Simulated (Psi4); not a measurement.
# r2SCAN/def2-SVP (core potential) run of HfN4H8 (SMILES N[Hf](N)(N)N)

Aim: the vertical ionisation energy of HfN4H8 at r2SCAN/def2-SVP (core potential), from 2 runs. 

Program for the calculation: Psi4 1.11.

4 further runs of the same task are left out: 4 that didn't finish. Runs told in other sessions of the task aren't counted.

## 1. Starting point

HfN4H8: 13 atoms, total charge 0, spin state singlet. As SMILES, `N[Hf](N)(N)N`. The coordinates come from a PBE0-D4/def2-TZVP relaxation. This is one conformer, not always the lowest.

Bond lengths: N1–Hf2 2.048 Å, Hf2–N3 2.048 Å, Hf2–N4 2.048 Å, Hf2–N5 2.048 Å, N1–H6 1.010 Å, N1–H7 1.011 Å, N3–H8 1.011 Å, N3–H9 1.010 Å, N4–H10 1.010 Å, N4–H11 1.011 Å, N5–H12 1.010 Å, N5–H13 1.011 Å. Some angles: N1–Hf2–N3 108.5°, N1–Hf2–N4 109.9°, N1–Hf2–N5 109.9°, N3–Hf2–N4 110.0°, N3–Hf2–N5 110.0°, N4–Hf2–N5 108.5°, Hf2–N1–H6 127.0°, Hf2–N1–H7 124.3°, Hf2–N3–H8 124.3°, Hf2–N3–H9 127.0°.

## 2. The energy at r2SCAN/def2-SVP (core potential)

h8hfn4.inp

```
memory 2.2 GB

molecule {
  0 1
  N     -1.892290     0.539860    -0.567300
  Hf     0.000170    -0.000190     0.000180
  N     -0.092830    -1.827950     0.920030
  N      1.218200    -0.104950    -1.643110
  N      0.766900     1.394050     1.289870
  H     -2.332080     1.439560    -0.439190
  H     -2.571790    -0.096310    -0.961490
  H     -0.819050    -2.103730     1.566890
  H      0.512350    -2.620290     0.761180
  H      0.933270    -0.115740    -2.611560
  H      2.228090    -0.081500    -1.605960
  H      0.882860     1.300200     2.288380
  H      1.166170     2.276990     1.002090
  symmetry c1
}

set {
  basis                def2-SVP
  reference            rks
  puream               true
  e_convergence        1e-09
  d_convergence        1e-08
  scf_type             pk
  dft_radial_points    99
  dft_spherical_points 590
}

E, wfn = energy("r2scan", return_wfn=True)
```

The run is started by

```bash
$ psi4 -n 1 h8hfn4.inp h8hfn4.out
```

h8hfn4.out, shortened:

```text
[...]
    !!!  WARNING: ECP capability is in beta. Please check occupations closely.  !!!
[...]
  Running in c1 symmetry.
[...]
  Nuclear repulsion =  208.064739135954852
[...]
  Multiplicity = 1
[...]
  Nalpha       = 24
  Nbeta        = 24
[...]
    Number of basis functions: 128
[...]
   @RKS iter   1:  -270.56759878088081   -1.76230e-01   1.26241e-02 DIIS/ADIIS
[...]
   @RKS iter  12:  -271.71930056608278   -2.57501e-11   6.28133e-09 DIIS
[...]
    Orbital Energies [Eh]
    ---------------------
    Doubly Occupied:
       1A    -14.120434     2A    -14.120360     3A    -14.120340
       4A    -14.120322     5A     -2.370322     6A     -1.231020
       7A     -1.231009     8A     -1.230900     9A     -0.754906
      10A     -0.745609    11A     -0.745600    12A     -0.745332
      13A     -0.421769    14A     -0.419135    15A     -0.415886
      16A     -0.415873    17A     -0.337914    18A     -0.310368
      19A     -0.309966    20A     -0.309940    21A     -0.222962
      22A     -0.210329    23A     -0.199652    24A     -0.199607
[...]
  @RKS Final Energy:  -271.71930056608278
   => Energetics <=
    Nuclear Repulsion Energy =            208.0647391359548521
    One-Electron Energy =                -797.1998402881470156
    Two-Electron Energy =                 353.9631971245822228
    DFT Exchange-Correlation Energy =     -36.5473965384727890
    Empirical Dispersion Energy =           0.0000000000000000
    VV10 Nonlocal Energy =                  0.0000000000000000
    Total Energy =                       -271.7193005660827794
[...]
 Multipole Moments:
 ------------------------------------------------------------------------------------
     Multipole            Electronic (a.u.)      Nuclear  (a.u.)        Total (a.u.)
 ------------------------------------------------------------------------------------
 L = 1.  Multiply by 2.5417464519 to convert [e a0] to [Debye]
 Dipole X            :          0.0084986           -0.0079493            0.0005493
 Dipole Y            :         -0.0176158            0.0152611           -0.0023547
 Dipole Z            :          0.0129065           -0.0115348            0.0013718
 Magnitude           :                                                    0.0027800
[...]
```

Wall time 56 s (1 thread of Intel Xeon 6975P-C (Granite Rapids), shared host); peak memory 0.95 GiB.

## 3. The doublet cation

calc.dat

```
memory 2200 MB

molecule geom {
  1 2
  N
  Hf 1 r2
  N 2 r3 1 a3
  N 2 r4 1 a4 3 d4
  N 2 r5 4 a5 1 d5
  H 1 r6 2 a6 4 d6
  H 1 r7 6 a7 2 d7
  H 3 r8 2 a8 4 d8
  H 3 r9 8 a9 2 d9
  H 4 r10 2 a10 5 d10
  H 4 r11 10 a11 2 d11
  H 5 r12 2 a12 4 d12
  H 5 r13 12 a13 2 d13

  r2 = 2.048192
  r3 = 2.048287
  a3 = 108.5273
  r4 = 2.048164
  a4 = 109.91759
  d4 = 120.31153
  r5 = 2.04819
  a5 = 108.50567
  d5 = -120.23767
  r6 = 1.009598
  a6 = 127.03486
  d6 = -105.55474
  r7 = 1.01085
  a7 = 108.51176
  d7 = 175.30902
  r8 = 1.01088
  a8 = 124.293
  d8 = -161.00682
  r9 = 1.009593
  a9 = 108.4942
  d9 = -175.57325
  r10 = 1.009553
  a10 = 127.03924
  d10 = -133.99532
  r11 = 1.010845
  a11 = 108.51001
  d11 = -175.59205
  r12 = 1.009592
  a12 = 127.04768
  d12 = -134.36609
  r13 = 1.01085
  a13 = 108.50543
  d13 = -175.37786
  symmetry c1
  no_reorient
  no_com
}

set globals {
  reference uks
  puream true
  e_convergence 1e-09
  d_convergence 1e-08
  scf_type pk
  dft_radial_points 99
  dft_spherical_points 590
  maxiter 100
}

energy_value, wavefunction = energy("r2scan/def2-SVP", return_wfn=True)
```

The run is started by

```bash
$ psi4 -i calc.dat -o calc.out -n 1
```

calc.out, shortened:

```text
[...]
  Running in c1 symmetry.
[...]
  Nuclear repulsion =  208.064729756711984
[...]
  Multiplicity = 2
[...]
  Nalpha       = 24
  Nbeta        = 23
[...]
    Number of basis functions: 128
[...]
   @UKS iter   1:  -270.52163513985732   -4.19459e-02   1.10069e-02 ADIIS/DIIS
[...]
   @UKS iter  41:  -271.42612724713013   -1.70530e-12   1.21088e-09 DIIS
[...]
   @S^2 Observed:                7.631910071E-01
[...]
    Orbital Energies [Eh]
    ---------------------
    Alpha Occupied:
       1A    -14.337085     2A    -14.337033     3A    -14.336746
       4A    -14.336426     5A     -2.578419     6A     -1.440173
       7A     -1.438703     8A     -1.438213     9A     -0.965638
      10A     -0.956120    11A     -0.956024    12A     -0.955712
      13A     -0.622218    14A     -0.619723    15A     -0.616369
      16A     -0.616308    17A     -0.545564    18A     -0.520324
      19A     -0.519970    20A     -0.518737    21A     -0.441094
      22A     -0.430937    23A     -0.421795    24A     -0.419866
    Alpha Virtual:
      25A     -0.197574    26A     -0.187421    27A     -0.152816
[...]
  @UKS Final Energy:  -271.42612724713013
   => Energetics <=
    Nuclear Repulsion Energy =            208.0647297567119836
    One-Electron Energy =                -787.3182475998903556
    Two-Electron Energy =                 344.0595388641635850
    DFT Exchange-Correlation Energy =     -36.2321482681153668
    Empirical Dispersion Energy =           0.0000000000000000
    VV10 Nonlocal Energy =                  0.0000000000000000
    Total Energy =                       -271.4261272471301254
  UHF NO Occupations:
  HONO-2 :   22  A 1.9978795
  HONO-1 :   23  A 1.9974795
[...]
 Multipole Moments:
 ------------------------------------------------------------------------------------
     Multipole            Electronic (a.u.)      Nuclear  (a.u.)        Total (a.u.)
 ------------------------------------------------------------------------------------
 L = 1.  Multiply by 2.5417464519 to convert [e a0] to [Debye]
 Dipole X            :         -0.0022821            0.0022126           -0.0000694
 Dipole Y            :         -0.0651653            0.0145699           -0.0505953
 Dipole Z            :         -0.0164736           -0.0145594           -0.0310330
 Magnitude           :                                                    0.0593544
[...]
```

It took 4.1 min on 1 thread of Intel Xeon 6975P-C (Granite Rapids), shared host; peak memory 0.96 GiB.

## 4. Summary of results

At r2SCAN/def2-SVP (core potential):

| quantity | value |
| --- | --- |
| singlet HfN4H8: total energy | -271.71930 Eh |
| singlet HfN4H8: dipole moment | 0.01 D |
| singlet HfN4H8: HOMO energy | -5.43 eV |
| singlet HfN4H8: LUMO energy | 0.05 eV |
| singlet HfN4H8: HOMO–LUMO gap | 5.48 eV |
| doublet cation: total energy | -271.42613 Eh |
| doublet cation: HOMO energy (highest over α and β) | -10.56 eV |
| doublet cation: LUMO energy (lowest over α and β) | -10.53 eV |
| doublet cation: ⟨S²⟩ | 0.763 |
| vertical ionisation energy (to the doublet cation) | 7.978 eV |

**Reading.** The vertical ionisation energy comes to 7.98 eV (184 kcal/mol). −ε(HOMO) before ionisation, 5.43 eV, is 2.55 eV below this ionisation energy.
